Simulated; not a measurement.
**ThSi2 (MoSi2 type): the equilibrium volume**

Aim: the volume at which the pressure of ThSi2 (MoSi2 type) vanishes. This structure was made by substitution into a known type, so it needn't be the compound's stable form.

Computed with an electronic-structure code (DFT PBE, scalar-relativistic, plane waves, PAW, unless a step's input says otherwise).

## 1. The structure to begin with

It takes space group I4/mmm (No. 139, tetragonal). Conventional cell: a = 3.830 Å, b = 3.830 Å, c = 9.374 Å, α = 90.00°, β = 90.00°, γ = 90.00°. Th (site symmetry 4/mmm) has 10 Si at 3.12 to 3.14 Å as nearest neighbours. Si (site symmetry 4mm) has 5 Si at 3.09 to 3.15 Å and 5 Th at 3.12 to 3.14 Å as nearest neighbours.

Structure file:

```cif
data_structure
_symmetry_space_group_name_H-M 'I4/mmm'
_symmetry_Int_Tables_number 139
_cell_length_a 3.8299
_cell_length_b 3.8299
_cell_length_c 9.3738
_cell_angle_alpha 90.000
_cell_angle_beta 90.000
_cell_angle_gamma 90.000
_cell_volume 137.49
loop_
_atom_site_label
_atom_site_type_symbol
_atom_site_symmetry_multiplicity
_atom_site_Wyckoff_symbol
_atom_site_fract_x
_atom_site_fract_y
_atom_site_fract_z
_atom_site_occupancy
Th1 Th 2 a 0.00000 0.00000 0.00000 1
Si1 Si 4 e 0.00000 0.00000 0.33530 1
```

## 2. The first run (PBE, 8×8×8 mesh)

Input file input.yaml:

```yaml
crystal:
  lattice:
    - [-1.9149370901, 1.9149370901, 4.6868897502]
    - [1.9149370901, -1.9149370901, 4.6868897502]
    - [1.9149370901, 1.9149370901, -4.6868897502]
  atoms:
    - { symbol: Th, position: [0.0, 0.0, 0.0] }
    - { symbol: Si, position: [0.3353, 0.3353, 0.0] }
    - { symbol: Si, position: [0.6647, 0.6647, 0.0] }
basis:
  ecutwfc: 420
  ecutrho_ratio: 4
kpoints:
  mp_grid: { grid: [8, 8, 8] }
hamiltonian:
  xc: pbe
scf:
  occupations: { method: gaussian, width: 0.05 }
output:
  forces: true
  stress: true
  eigenvalues: true
```

Launch:

```
$ dft run input.yaml --threads 2 --pin off --max-ram 2662MiB --backend cpu --events-out ev --progress --plain --runs-dir out
```

What it wrote (excerpt; [...] marks lines left out):

```text
Warning: RAYON_NUM_THREADS=2 ignored (pool sized by the plan → 2); use --threads N
[...]
Pseudopotentials: kind: paw
Pseudopotential: Th, paw, valence charge 12, recommended cutoff 420 eV (normal), Th.paw
Pseudopotential: Si, paw, valence charge 4, recommended cutoff 420 eV (normal), Si.paw
Functional definition: PBE
[...]
Crystal: 3 atoms, lattice volume = 68.747 Å³
Basis set: ecut = 420 eV, 1323 PW (Γ), exchange–correlation on 80×80×80 points (8 copies of the dense FFT grid, shifted against one another)
Bands: 14, of which v1, the nominal top of the filled ones, is band 10 counted from 1 (9 counted from 0)
Symmetry: 16 space group operations
Space group: I4/mmm (ITA 139), of the structure as read, at distance tolerance 4.1e-5 Å
[...]
SCF converged after 6 iterations
Free energy (F): -14505.205688 eV
[...]
E sigma→0 (E₀):  -14505.202532 eV
Entropy (-TS):   -0.006313 eV (-2.104 meV/atom)
Fermi energy:    10.961720 eV
[...]
--- Forces (eV/Å), atoms counted from 1 ---
  atom   1  Th    -0.00000000     0.00000000     0.00000000
  atom   2  Si    -0.00000000    -0.00000000    -0.60149654
  atom   3  Si     0.00000000     0.00000000     0.60149654
[...]
--- Stress (GPa, compression-positive) ---
       -2.915819      -0.000000       0.000000
       -0.000000      -2.915819      -0.000000
        0.000000      -0.000000      -4.962638
  P = ⅓ Tr σ = -3.5981 GPa (-35.981 kbar)
--- Band table (eV; the first three rows and the last of 59) ---
  k-point 0: bands = ["-28.1813", "-6.2605", "-5.8329", "-5.8329", "1.2137", "6.7148", "6.9652", "9.9141", "9.9141", "10.2990", "12.2254", "12.2254", "12.2894", "13.5460"]
[...]
```

It took 6.5 s on 2 threads of an x86-64 CPU, shared host; peak memory 0.42 GiB.

Result: volume 22.916 Å³/atom, pressure -3.60 GPa, a metal on this mesh.

## 3. Shape and atoms relaxed at this volume (PBE, 8×8×8 mesh)

Changes to input.yaml since step 2:

```diff
@@ -22 +22,5 @@
   eigenvalues: true
+relax:
+  f_tol: 0.04
+  max_steps: 40
+  cell: { stress_tol: 0.4, fix: [volume] }
```

Launch:

```
$ dft run input.yaml --threads 2 --pin off --max-ram 2662MiB --backend cpu --events-out ev --progress --plain --runs-dir out
```

What it wrote:

```text
Warning: RAYON_NUM_THREADS=2 ignored (pool sized by the plan → 2); use --threads N
Engine: dft, x86_64-unknown-linux-gnu
Pseudopotentials: kind: paw
Pseudopotential: Th, paw, valence charge 12, recommended cutoff 420 eV (normal), Th.paw
Pseudopotential: Si, paw, valence charge 4, recommended cutoff 420 eV (normal), Si.paw
Functional definition: PBE
  parameter kappa = 0.804
  parameter beta = 0.06672455060314922
  exchange = pbe_x(kappa = kappa, mu = beta*pi^2/3)
  correlation = pbe_c(beta = beta)
Crystal: 3 atoms, lattice volume = 68.747 Å³
Basis set: ecut = 420 eV, 1323 PW (Γ), exchange–correlation on 80×80×80 points (8 copies of the dense FFT grid, shifted against one another)
Bands: 14, of which v1, the nominal top of the filled ones, is band 10 counted from 1 (9 counted from 0)
Symmetry: 16 space group operations
Space group: I4/mmm (ITA 139), of the structure as read, at distance tolerance 4.1e-5 Å
k-points: 59 of 512
Non-local potential: Th, projectors of the file, l = 0: 3, l = 1: 2, l = 2: 2, l = 3: 3
Non-local potential: Si, projectors of the file, l = 0: 2, l = 1: 2, l = 2: 2
PAW form: soft (Blöchl's): semilocal exchange-correlation on the pseudo side does not see the compensation charge
PAW one-centre angular grid: Th, 590 points (default); XC on 64 Gauss nodes
PAW one-centre angular grid: Si, 110 points (default); XC on 64 Gauss nodes
Initial density: superposition of atomic densities (neutral atoms: chi_scale 0, normalization atom), corrected by the library's trained network
Initial wavefunctions: pseudopotential atomic-orbital guess
Functional: x = pbe(κ = 0.804, μ = 0.2195149727645171), c = pbe(β = 0.06672455060314922)
SCF iter   1: F=—  HF=-14505.209915 eV  |F-HF|=—  |Δ(HF+E_count)|=         —  Δρ=4.85e-3  dr2=2.62e-2  ethr=1.77e-3  ⟨swp⟩=5.7  Hψ=4508  notcnv=0
preconditioner: auto → Kerker (q_TF=auto, 2.221 Å⁻¹)  [metal: Δε(μ)=0.009 eV  Ē_g=9.372 eV  σ=0.050 eV  W_gap=0.10  n_scr=10 (ndim 8)  ℏωp=19.0 eV  f_vac=0.000  D(μ)=4.72/eV (n_scr^D=36)]
SCF iter   2: F=—  HF=-14505.206375 eV  |F-HF|=—  |Δ(HF+E_count)|=   3.54e-3  Δρ=2.71e-3  dr2=7.26e-3  ethr=1.31e-4  ⟨swp⟩=1.6  Hψ=1378  notcnv=0
SCF iter   3: F=—  HF=-14505.205678 eV  |F-HF|=—  |Δ(HF+E_count)|=   6.97e-4  Δρ=3.91e-4  dr2=1.04e-4  ethr=3.63e-5  ⟨swp⟩=2.4  Hψ=1189  notcnv=0
SCF iter   4: F=—  HF=-14505.205692 eV  |F-HF|=—  |Δ(HF+E_count)|=   1.36e-5  Δρ=7.25e-5  dr2=3.80e-6  ethr=5.18e-7  ⟨swp⟩=2.4  Hψ=1396  notcnv=0
SCF iter   5: F=—  HF=-14505.205688 eV  |F-HF|=—  |Δ(HF+E_count)|=   3.12e-6  Δρ=1.41e-5  dr2=1.59e-7  ethr=1.90e-8  ⟨swp⟩=2.5  Hψ=1260  notcnv=0
SCF iter   6: F=-14505.205688 eV  HF=-14505.205688 eV  |F-HF|=3.78e-9  |Δ(HF+E_count)|=   2.03e-9  Δρ=2.96e-6  dr2=9.82e-9  ethr=5.00e-10  ⟨swp⟩=6.4  Hψ=3918  notcnv=0
SCF 1 converged in 6 iterations: F = -14505.205688 eV  dr2 = 9.82e-9
relax step   1: F+E_penalty+E_count = -14505.20568849 eV  Δ(F+E_penalty+E_count) = +0.000e0 eV  max|allowed force component| = 6.015e-1 eV/Å  Δτ_max = 0.0000 Å  P = -3.598 GPa  Ω = 68.747 Å³  fix = [volume]  reactions: volume -3.598 GPa  (6 SCF iters, dr2 threshold 1.00e-7 eV, accepted)
[... from here on, the SCF cycles and remarks between the steps are left out ...]
relax step   2: F+E_penalty+E_count = -14505.30570081 eV  Δ(F+E_penalty+E_count) = -1.000e-1 eV  max|allowed force component| = 2.696e-1 eV/Å  Δτ_max = 0.1206 Å  P = -4.116 GPa  Ω = 68.747 Å³  energy of the carried Pulay correction = -5.177e-18 eV  fix = [volume]  reactions: volume -4.116 GPa  (6 SCF iters, dr2 threshold 3.00e-7 eV, accepted)
relax step   3: F+E_penalty+E_count = -14505.52431689 eV  Δ(F+E_penalty+E_count) = -2.186e-1 eV  max|allowed force component| = 4.509e-1 eV/Å  Δτ_max = 0.1952 Å  P = -4.246 GPa  Ω = 68.747 Å³  energy of the carried Pulay correction = -1.294e-18 eV  fix = [volume]  reactions: volume -4.246 GPa  (6 SCF iters, dr2 threshold 3.00e-7 eV, accepted)
relax step   4: F+E_penalty+E_count = -14505.81185354 eV  Δ(F+E_penalty+E_count) = -2.875e-1 eV  max|allowed force component| = 2.379e-1 eV/Å  Δτ_max = 0.0498 Å  P = -6.290 GPa  Ω = 68.747 Å³  energy of the carried Pulay correction = +2.588e-18 eV  fix = [volume]  reactions: volume -6.290 GPa  (5 SCF iters, dr2 threshold 3.00e-7 eV, accepted)
relax step   5: F+E_penalty+E_count = -14505.92203069 eV  Δ(F+E_penalty+E_count) = -1.102e-1 eV  max|allowed force component| = 3.644e-2 eV/Å  Δτ_max = 0.0248 Å  P = -8.124 GPa  Ω = 68.747 Å³  energy of the carried Pulay correction = -3.883e-18 eV  fix = [volume]  reactions: volume -8.124 GPa  (5 SCF iters, dr2 threshold 3.00e-7 eV, accepted)
relax step   6: F+E_penalty+E_count = -14505.92611517 eV  Δ(F+E_penalty+E_count) = -4.084e-3 eV  max|allowed force component| = 5.447e-2 eV/Å  Δτ_max = 0.0036 Å  P = -8.399 GPa  Ω = 68.747 Å³  energy of the carried Pulay correction = -1.294e-18 eV  fix = [volume]  reactions: volume -8.399 GPa  (5 SCF iters, dr2 threshold 3.00e-7 eV, accepted)
relax step   7: F+E_penalty+E_count = -14505.91130156 eV  Δ(F+E_penalty+E_count) = +1.481e-2 eV  max|allowed force component| = 3.315e-1 eV/Å  Δτ_max = 0.0526 Å  P = -9.058 GPa  Ω = 68.747 Å³  fix = [volume]  (5 SCF iters, dr2 threshold 3.00e-7 eV, rejected (line search))
relax step   8: F+E_penalty+E_count = -14505.92750573 eV  Δ(F+E_penalty+E_count) = -1.391e-3 eV  max|allowed force component| = 2.193e-2 eV/Å  Δτ_max = 0.0059 Å  P = -8.610 GPa  Ω = 68.747 Å³  fix = [volume]  reactions: volume -8.610 GPa  (7 SCF iters, accepted)
relax step   9: F+E_penalty+E_count = -14505.93063357 eV  Δ(F+E_penalty+E_count) = -3.128e-3 eV  max|allowed force component| = 2.301e-2 eV/Å  Δτ_max = 0.0000 Å  P = -8.534 GPa  Ω = 68.747 Å³  fix = [volume]  reactions: volume -8.534 GPa  stress off target by 2.86e-1 GPa on what of the cell is left free  SCF on the basis re-selected at this cell (its energy is not comparable with the rows above)  (4 SCF iters)
basis re-selected at this cell: Δ(F+E_penalty+E_count) = -3.128e-3 eV, ΔP = +0.076 GPa vs the last step (what re-selecting the basis moved, of the pressure what is left beyond the Pulay correction that the steps carried, after the strain that the cell walked since its last selection, with what the two solves' SCF thresholds leave and, on support functions, any second-order correction that the steps lacked; it is no measure of the basis error at this ecutwfc). This SCF's stress stands 2.86e-1 GPa from its target on what of the cell is left free (relax.cell.stress_tol is 4.00e-1 GPa) and its largest allowed force component is 2.30e-2 eV/Å (relax.f_tol is 4.00e-2 eV/Å): within both
SCF converged after 4 iterations
Free energy (F): -14505.930634 eV
Harris-Foulkes:  -14505.930634 eV  (|F-HF|=2.20e-10)
Internal energy: -14505.924557 eV  (E = F + TS)
E sigma→0 (E₀):  -14505.927595 eV
Entropy (-TS):   -0.006077 eV (-2.026 meV/atom)
Fermi energy:    11.278436 eV
--- Per-component energies (eV) ---
  E_band       = -3.299867
  E_kinetic    = 300.053538
  E_local      = -414.712313  (includes V_loc(G=0)·N_el)
  E_nonlocal   = 207.348340
  E_hartree    = 111.409650
  E_xc         = -497.628378
  E_vxc        = -269.019716  (∫ρ·V_xc dr)
  E_paw        = -13072.578859  (= ΣΔE_a)
  E_vpaw       = -49.788944  (= ΣTr[D̂ρ^β])
  E_aug_tail   = 0.000014  (compensation charges beyond the density's cutoff)
  E_ewald      = -1139.816548
  E_smearing   = -0.006077  (= −TS)
  E_closure    = -0.000000  (closes the sum)
  Σ components = -14505.930634   (vs F -14505.930634, Δ=0.00e0)
--- Forces (eV/Å), atoms counted from 1 ---
  atom   1  Th     0.00000000     0.00000000     0.00000000
  atom   2  Si     0.00000000     0.00000000     0.02300662
  atom   3  Si     0.00000000    -0.00000000    -0.02300662
  max |Σ_I F_I| component: 4.16e-17 eV/Å
--- Stress (GPa, compression-positive) ---
       -8.677488       0.000000      -0.000000
        0.000000      -8.677488       0.000000
       -0.000000       0.000000      -8.247885
  P = ⅓ Tr σ = -8.5343 GPa (-85.343 kbar)
--- Band table (eV; the first three rows and the last of 59) ---
  k-point 0: bands = ["-28.3409", "-6.4065", "-5.6762", "-5.6762", "0.4531", "7.3992", "7.9203", "9.9746", "9.9746", "10.4212", "11.7827", "12.2877", "13.2143", "13.2143"]
  k-point 1: bands = ["-28.3214", "-6.3572", "-5.8782", "-5.8408", "0.8477", "6.7554", "8.5587", "8.9186", "9.9690", "10.9254", "12.4297", "12.5490", "12.9627", "13.3372"]
  k-point 2: bands = ["-28.2743", "-6.2793", "-6.2424", "-6.2129", "1.9228", "5.9069", "7.5414", "9.1224", "9.7381", "11.4524", "12.0991", "12.7282", "13.0090", "13.1049"]
  k-point 58: bands = ["-28.3405", "-6.5378", "-5.6798", "-5.6798", "1.4583", "5.1462", "9.7896", "10.1743", "10.4426", "10.4426", "11.3097", "12.4824", "12.7731", "13.3012"]
--- Relaxed structure (8 steps of the walk, 7 accepted, 1 SCFs on fresh bases) ---
  F+E_penalty+E_count = -14505.93063357 eV   max|allowed force component| = 2.301e-2 eV/Å   (the final SCF, on the basis selected at the relaxed cell)
  cell:  # Å, volume = 68.7470 Å³
    - [-1.8028485057733938, 1.8028485057733938, 5.287803295595432]
    - [1.8028485057733938, -1.8028485057733938, 5.287803295595432]
    - [1.8028485057733938, 1.8028485057733938, -5.287803295595432]
  atoms:
    - { symbol: Th, position: [4.934967020585546e-19, 4.934967020585545e-19, 9.310957736131876e-35] }
    - { symbol: Si, position: [0.29391475907090286, 0.29391475907090286, -3.6339860244232115e-35] }
    - { symbol: Si, position: [0.7060852409290969, 0.7060852409290969, -4.3401726314512316e-35] }
```

Run time: 68 s. Hardware: 2 threads of an x86-64 CPU, shared host; peak memory 0.44 GiB.

The steps of the relaxation:

| step | energy from step 1 (meV/atom) | largest force component (eV/Å) | pressure (GPa) | volume (Å³/atom) |
| --- | --- | --- | --- | --- |
| 1 | 0.0 | 0.601 | -3.60 | 22.916 |
| 2 | -33.3 | 0.270 | -4.12 | 22.916 |
| 3 | -106.2 | 0.451 | -4.25 | 22.916 |
| 4 | -202.1 | 0.238 | -6.29 | 22.916 |
| 5 | -238.8 | 0.036 | -8.12 | 22.916 |
| 6 | -240.1 | 0.054 | -8.40 | 22.916 |
| 7 | -235.2 | 0.331 | -9.06 | 22.916 |
| 8 | -240.6 | 0.022 | -8.61 | 22.916 |
| 9 | -241.6 | 0.023 | -8.53 | 22.916 |

Step 1 is the start. Step 7 was tried and not accepted. Step 9 repeats the geometry before it on a plane-wave basis chosen anew for the final cell, which shifts the energy by -1.0 meV/atom. The run keeps the 16 symmetry operations that it found, so it can't reach a distortion that breaks them.

This gives: volume 22.916 Å³/atom, pressure -8.53 GPa, no gap.

[end of part 1 of 3]
